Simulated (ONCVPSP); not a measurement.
# Copper: generating and testing an ONCV potential

Do these settings give a usable potential? It is generated, then checked for transferability, scattering, ghosts and hardness.

The numbers are computed with ONCVPSP 4.0.1.1 (patched build) (PBE, scalar-relativistic, spin-unpolarised reference atom).

## (1) The design

Typed settings, in words:

| Property | Result |
| --- | --- |
| element | copper (Cu, Z = 29) |
| type | optimised norm-conserving Vanderbilt (ONCV) |
| frozen core | [Ar] |
| valence charge | 11 |
| reference configuration | 3d10 4s1 |
| partial waves | 4s: rc 1.80 bohr, ncon 3, nbas 6, qcut 4.2 1/bohr, 2 projectors, debl 1.4 Ha; p scattering state at 0.15 Ha: rc 1.85 bohr, ncon 4, nbas 8, qcut 4.2 1/bohr, 1 projector; 3d: rc 1.45 bohr, ncon 4, nbas 9, qcut 9.4 1/bohr, 2 projectors, debl 2.1 Ha |
| local potential | polynomial inside 1.40 bohr (lpopt 4, dvloc0 4 Ha) |
| core correction | Teter function, fcfact 2.5, rcfact 1.3 |

## (2) Generation

Input file Cu.dat:

```
# ATOM AND REFERENCE CONFIGURATION
# atsym  z   nc   nv     iexc    psfile
  Cu 29.00    5    2        4      upf
#
#   n    l    f
    1    0    2.00
    2    0    2.00
    2    1    6.00
    3    0    2.00
    3    1    6.00
    3    2   10.00
    4    0    1.00
#
# PSEUDOPOTENTIAL AND OPTIMIZATION
# lmax
    2
#
#   l,   rc,      ep,       ncon, nbas, qcut
    0    1.80    0.00    3    6    4.20
    1    1.85    0.15    4    8    4.20
    2    1.45    0.00    4    9    9.40
#
# LOCAL POTENTIAL
# lloc, lpopt,  rc(5),   dvloc0
    4    4    1.40    4.00
#
# VANDERBILT-KLEINMAN-BYLANDER PROJECTORs
# l, nproj, debl
    0    2    1.40
    1    1    1.30
    2    2    2.10
#
# MODEL CORE CHARGE
# icmod, fcfact, rcfact
    3    2.50    1.30
#
# LOG DERIVATIVE ANALYSIS
# epsh1, epsh2, depsh
   -2.00    5.00    0.02
#
# OUTPUT GRID
# rlmax, drl
    6.00    0.01
#
# TEST CONFIGURATIONS
# ncnf
    4
# nvcnf
#   n    l    f
    2
    3    2   10.00
    4    0    0.00
#
    2
    3    2    9.00
    4    0    0.00
#
    2
    3    2    8.00
    4    0    0.00
#
    3
    3    2    9.00
    4    0    1.00
    4    1    1.00
#
```

Started as:

```sh
$ oncvpsp.x < Cu.dat > Cu.out
```

Output in Cu.out (without the consistency checks and plot data):

```text
ONCVPSP  (Optimized Norm-Conservinng Vanderbilt PSeudopotential)
scalar-relativistic version 4.0.1.1, modified

#   n    l    f        energy (Ha)
    1    0    2.00    -3.2527452E+02
    2    0    2.00    -3.9045224E+01
    2    1    6.00    -3.3698282E+01
    3    0    2.00    -4.2152924E+00
    3    1    6.00    -2.6512387E+00
    3    2   10.00    -1.8516466E-01
    4    0    1.00    -1.6941097E-01

Reference configufation results
  iterations    31
  all-electron total energy (Ha)   -1.65484922D+03

Begin loop to  construct optimized pseudo wave functions
and semi-local pseudopoentials for all angular momenta

   Wellstate for l =  0  n =  5
     eigenvalue =   1.2306
     asymptotic potential =   1.7306
     half-point radius =  3.3685

Calculating optimized projector #   1

 for l=   0

    Fraction of norm inside rc  0.160563
    Optimizing pswf for qcut=   4.21 a_B^-1,  ecut=   8.85 Ha
    Residual kinetic energy error=  1.30D-05 Ha

    Energy error per electron        Cutoff
         Ha          eV             Ha
         0.01000     0.27211        3.45
         0.00100     0.02721        5.72
         0.00010     0.00272        7.40
         0.00001     0.00027        9.78

Calculating optimized projector #   2

 for l=   0

    Fraction of norm inside rc  0.208473
    Optimizing pswf for qcut=   4.21 a_B^-1,  ecut=   8.85 Ha
    Residual kinetic energy error=  8.15D-04 Ha

    Energy error per electron        Cutoff
         Ha          eV             Ha
         0.01000     0.27211        5.27
         0.00100     0.02721        7.67
         0.00010     0.00272       39.86
         0.00001     0.00027       74.93

   Wellstate for l =  1  n =  4
     eigenvalue =   0.1500
     asymptotic potential =   0.6500
     half-point radius =  3.9391

Calculating optimized projector #   1

 for l=   1

    Fraction of norm inside rc  0.153356
    Optimizing pswf for qcut=   4.20 a_B^-1,  ecut=   8.80 Ha
    Residual kinetic energy error=  2.43D-04 Ha

    Energy error per electron        Cutoff
         Ha          eV             Ha
         0.01000     0.27211        1.45
         0.00100     0.02721        4.27
         0.00010     0.00272       34.05
         0.00001     0.00027       59.59

   Wellstate for l =  2  n =  5
     eigenvalue =   1.9148
     asymptotic potential =   2.4148
     half-point radius =  3.7106

Calculating optimized projector #   1

 for l=   2

    Fraction of norm inside rc  0.801105
    Optimizing pswf for qcut=   9.40 a_B^-1,  ecut=  44.15 Ha
    Residual kinetic energy error=  2.34D-04 Ha

    Energy error per electron        Cutoff
         Ha          eV             Ha
         0.01000     0.27211       34.83
         0.00100     0.02721       40.36
         0.00010     0.00272       74.36
         0.00001     0.00027      189.13

Calculating optimized projector #   2

 for l=   2

    Fraction of norm inside rc  0.080941
    Optimizing pswf for qcut=   9.40 a_B^-1,  ecut=  44.15 Ha
    Residual kinetic energy error=  4.20D-04 Ha

    Energy error per electron        Cutoff
         Ha          eV             Ha
         0.01000     0.27211       34.46
         0.00100     0.02721       41.81
         0.00010     0.00272       73.91
         0.00001     0.00027      174.39

Construct Vanderbilt / Kleinmman-Bylander projectors

B matrix Hermiticity error, ll=   0
   1   2    6.0878E-05

  Orthonormal projector coefficients  3.3211E+00  6.4427E-01

B matrix Hermiticity error, ll=   2
   1   2   -2.0254E-04

  Orthonormal projector coefficients -1.4882E+01 -5.0181E+00

Model core correction analysis
  based on d2Exc/dn_idn_j

d2excae - all-electron derivatives

   -2.460790D-02   -7.274296D-03
   -7.272240D-03   -3.482237D-02

d2excps - pseudofunction derivatives with no core correction

   -3.773136D-02   -7.723244D-03
   -7.720626D-03   -3.585251D-02

rms 2nd derivative error    6.589554E-03

rmatch, rhocmatch    0.7089   23.8055

Teter function model core charge with specified parameters

d2excps - pseudofunction derivatives with core correction

   -3.239304D-02   -7.687650D-03
   -7.685026D-03   -3.583308D-02

rms 2nd derivative error    3.936087E-03

Pseudoatom total energy  -46.843468

Diagnostic tests using Vanderbilt-Kleinman-Bylander pseudopotentials
  1 or more projectors used as specified by nproj input data

   l    rcore       rmatch      e in        delta e   norm test  slope test

   0   1.8024813   1.8572085  -0.1694110  -0.0000055   0.9999876   1.0000611
   0   1.8024813   1.8572085   1.2305890   0.0001357   1.0001115   1.0001115

   1   1.8572085   1.9135974   0.1500000   0.0000039   1.0000010   1.0000010

   2   1.4532604   1.4973846  -0.1851647  -0.0000018   1.0001367   1.0001450
   2   1.4532604   1.4973846   1.9148353   0.0000369   1.0001866   1.0001866

 Testing for bound ghosts
   n   l    E NL Schr. Eq   E Basis Diag.   E Cutoff

   1   0       -0.169416       -0.142518     38.17

   2   1       -0.025680        0.061046     63.61

   3   2       -0.185167       -0.181812    209.95

 Testing for highly-localized positive-energy ghosts
       l    <radius>/rc     E Basis Diag.   E Cutoff

       0        0.938853        4.461095     38.17  WARNING - GHOST(+)

Test configuration 0

   n   l     f        eae           eps        diff
   1   0  2.0000 -325.27451999
   2   0  2.0000  -39.04522397
   2   1  6.0000  -33.69828223
   3   0  2.0000   -4.21529237
   3   1  6.0000   -2.65123870
   3   2 10.0000   -0.18516466   -0.18516650   -1.84D-06
   4   0  1.0000   -0.16941097   -0.16941642   -5.45D-06

    Total energies and differences
      AE_ref= -1.65484922D+03  AE_tst= -1.65484922D+03  dif=  0.00D+00
      PS_ref= -4.68434677D+01  PS_tst= -4.68434677D+01  dif= -3.32D-10
      PSP excitation error=  3.32D-10

Test configuration 1

   n   l     f        eae           eps        diff
   1   0  2.0000 -325.59186900
   2   0  2.0000  -39.35290449
   2   1  6.0000  -34.00678728
   3   0  2.0000   -4.53200588
   3   1  6.0000   -2.96913099
   3   2 10.0000   -0.50194273   -0.50020852    1.73D-03

    Total energies and differences
      AE_ref= -1.65484922D+03  AE_tst= -1.65454971D+03  dif=  3.00D-01
      PS_ref= -4.68434677D+01  PS_tst= -4.65442803D+01  dif=  2.99D-01
      PSP excitation error=  3.26D-04

Test configuration 2

   n   l     f        eae           eps        diff
   1   0  2.0000 -326.21755518
   2   0  2.0000  -39.99094519
   2   1  6.0000  -34.64342349
   3   0  2.0000   -5.15541721
   3   1  6.0000   -3.58743895
   3   2  9.0000   -1.08881248   -1.08675100    2.06D-03

    Total energies and differences
      AE_ref= -1.65484922D+03  AE_tst= -1.65376575D+03  dif=  1.08D+00
      PS_ref= -4.68434677D+01  PS_tst= -4.57623312D+01  dif=  1.08D+00
      PSP excitation error=  2.33D-03

Test configuration 3

psatom: WARNING lschvkbb convergence error n,l,iter=   3   2   3
ea(ii),et,emin,emax -1.851665E-01 -2.036832E-01 -2.036832E-01 -2.036832E-01
run_config: WARNING for fully non-local PS atom, stg. 1
 WARNING no output for configuration 4

Test configuration 4

   n   l     f        eae           eps        diff
   1   0  2.0000 -325.54362791
   2   0  2.0000  -39.33152064
   2   1  6.0000  -33.98272063
   3   0  2.0000   -4.48747822
   3   1  6.0000   -2.91886881
   3   2  9.0000   -0.42582113   -0.42861734   -2.80D-03
   4   0  1.0000   -0.26246924   -0.26189893    5.70D-04
   4   1  1.0000   -0.07749911   -0.07727902    2.20D-04

    Total energies and differences
      AE_ref= -1.65484922D+03  AE_tst= -1.65459886D+03  dif=  2.50D-01
      PS_ref= -4.68434677D+01  PS_tst= -4.65920077D+01  dif=  2.51D-01
      PSP excitation error= -1.09D-03
```

Run time: 2.6 s. Hardware: 1 thread of AMD EPYC 9R45, shared host.

All-electron and pseudo partial waves u(r) = r·R(r), from the program's wave files:

```
r (bohr)   3d AE   3d PS    4s AE   4s PS
   0.093  0.0880  0.0089   0.0712  0.0009
   0.185  0.3395  0.0651   0.1417  0.0033
   0.278  0.6058  0.1970   0.0049  0.0089
   0.370  0.8012  0.3974  -0.1464  0.0187
   0.463  0.9180  0.6373  -0.2347  0.0338
   0.555  0.9665  0.8623  -0.2505  0.0547
   0.648  0.9678  1.0293  -0.2124  0.0819
   0.740  0.9397  1.1070  -0.1419  0.1146
   0.833  0.8948  1.0971  -0.0544  0.1529
   0.925  0.8426  1.0222   0.0370  0.1950
   1.018  0.7871  0.9123   0.1273  0.2407
   1.110  0.7327  0.7998   0.2106  0.2877
   1.203  0.6799  0.7044   0.2867  0.3354
   1.295  0.6306  0.6352   0.3531  0.3816
   1.388  0.5841  0.5842   0.4111  0.4261
   1.480  0.5415  0.5415   0.4601  0.4667
   1.573  0.5019  0.5018   0.5014  0.5037
   1.665  0.4659  0.4658   0.5349  0.5354
   1.758  0.4323  0.4323   0.5621  0.5621
   1.850  0.4019  0.4019   0.5831  0.5831
   1.943  0.3736  0.3736   0.5990  0.5990
   2.035  0.3479  0.3479   0.6100  0.6100
   2.128  0.3240  0.3239   0.6170  0.6170
   2.220  0.3021  0.3021   0.6203  0.6203
   2.313  0.2818  0.2817   0.6205  0.6205
   2.405  0.2631  0.2631   0.6179  0.6179
```

Densities times 4π (e/bohr³); a dash where the program caps the true core:

| r (bohr) | pseudo valence | true core | model core |
| --- | --- | --- | --- |
| 0.093 | 0.09149 | – | 57.63 |
| 0.278 | 5.024 | – | 44.52 |
| 0.463 | 18.95 | 52.6 | 26.24 |
| 0.648 | 25.25 | 30.58 | 11.43 |
| 0.833 | 17.39 | 13.23 | 3.458 |
| 1.018 | 8.089 | 4.958 | 0.6325 |
| 1.203 | 3.507 | 1.768 | 0.04691 |
| 1.388 | 1.866 | 0.6225 | 2.648e-05 |
| 1.573 | 1.121 | 0.2196 | 0.001155 |
| 1.758 | 0.7069 | 0.07813 | 9.777e-05 |
| 1.943 | 0.4647 | 0.02813 | 4.015e-05 |
| 2.128 | 0.3158 | 0.01024 | 3.167e-05 |
| 2.313 | 0.2203 | 0.00377 | 6.875e-08 |

## (3) Transferability, from the output's test configurations

1 test gave no usable energy difference (3d8 4s0).

The tests as a table, with energies relative to 3d10 4s1.

```csv
valence configuration,charge,ΔE all-electron (eV),error AE − PS (meV)
3d10 4s0,+1,8.150,+8.9
3d9 4s0,+2,29.483,+63
3d9 4s1 4p1,0,6.813,-30
```

## (4) Scattering by logarithmic derivatives

Taken from the files of the generation run. The phase is arctan(r·R′/R) of the radial function R, unwrapped, with energies in Ha. A pole is an energy at which the radial function vanishes at the test radius. The pseudo phase is shifted by a multiple of π to meet the all-electron one at the reference energy. Levels narrower than the energy grid can be missing from the poles. The last column is the largest difference on the grid between −0.5 and +0.5 Ha.

| channel | radius (bohr) | reference (Ha) | poles AE | poles PS | window around the reference with phases within 0.05 rad (Ha) | largest difference near zero (rad) |
| --- | --- | --- | --- | --- | --- | --- |
| s | 1.82 | -0.17 | 2.81 | 2.74 | below 3.6 | 0.000 |
| p | 1.88 | 0.15 | 3.26 | 2.39 | -1.9 to 1.3 | 0.014 |
| d | 1.47 | -0.19 | 0.34 | 0.34 | the whole range | 0.000 |

Phases (rad) along the scan:

```csv
E (Ha),p AE,p PS,s AE,s PS
-1.98,1.262,1.207,1.130,1.125
-1.62,1.200,1.160,1.046,1.042
-1.26,1.126,1.095,0.916,0.913
-0.90,1.022,0.996,0.694,0.692
-0.54,0.854,0.835,0.296,0.295
-0.18,0.552,0.544,-0.294,-0.294
0.18,0.018,0.018,-0.796,-0.796
0.54,-0.594,-0.610,-1.087,-1.087
0.90,-0.985,-1.021,-1.253,-1.253
1.26,-1.198,-1.247,-1.357,-1.356
1.62,-1.323,-1.384,-1.428,-1.428
1.98,-1.406,-1.480,-1.481,-1.482
2.34,-1.465,-1.560,-1.524,-1.526
2.70,-1.512,-1.638,-1.561,-1.566
3.06,-1.551,-1.731,-1.594,-1.606
3.42,-1.586,-1.878,-1.626,-1.655
3.78,-1.619,-2.206,-1.659,-1.734
4.14,-1.654,-3.178,-1.695,-2.005
4.50,-1.693,-4.056,-1.738,-4.264
4.86,-1.740,-4.342,-1.793,-4.614
```

## (5) Plane-wave cutoff and ghosts

From the same output: the cutoffs (Ha) at which the residual kinetic energy of the hardest occupied pseudo-wave falls to 1 and 0.1 mHa per electron are 40 Ha and 74 Ha.

The program's own ghost test: no bound ghost flagged; GHOST(+) flagged for s at 121.4 eV.

Cutoff (Ha) at which the first wave of each channel reaches a given error (Ha per electron):

| error | s | p | d |
| --- | --- | --- | --- |
| 1.0e-02 | 3.4 | 1.5 | 34.8 |
| 3.2e-03 | 4.7 | 2.3 | 37.7 |
| 1.0e-03 | 5.7 | 4.3 | 40.4 |
| 3.2e-04 | 6.6 | 6.0 | 43.8 |
| 1.0e-04 | 7.4 | 34.1 | 74.4 |
| 3.2e-05 | 8.4 | 54.3 | 140.7 |
| 1.0e-05 | 9.8 | 59.6 | 189.1 |

## (6) Results

| quantity | value |
| --- | --- |
| cutoffs for 1 and 0.1 mHa per electron, occupied waves | 40 Ha and 74 Ha |
| bound ghosts | none found |
| GHOST(+) flags | s at 121 eV |
| largest test error (AE − PS) | +63 meV, for 3d9 4s0 (1 test unsolved) |
| largest phase difference near zero energy, channels read | 0.014 rad |
| rms error of d²Exc/dn², without and with the model core | 6.59 and 3.94 mHa |

**Reading.** By total energies transferability is fair where solved: the largest error is 63 meV on 29.5 eV, for 3d9 4s0. Of the tests 1 gave no usable energy difference, which is a warning in itself. It counts as hard, with 40 Ha needed at the looser tolerance. At the looser tolerance the 3d wave is the slowest; 4s needs 6 Ha. No bound ghost shows below the valence levels. Near zero energy the phases of the channels with partial waves agree within 0.014 rad. The pseudo curves have a pole with no partner nearby in the atom's: p at 2.39 Ha. The program also flags highly localised states, GHOST(+) (s).
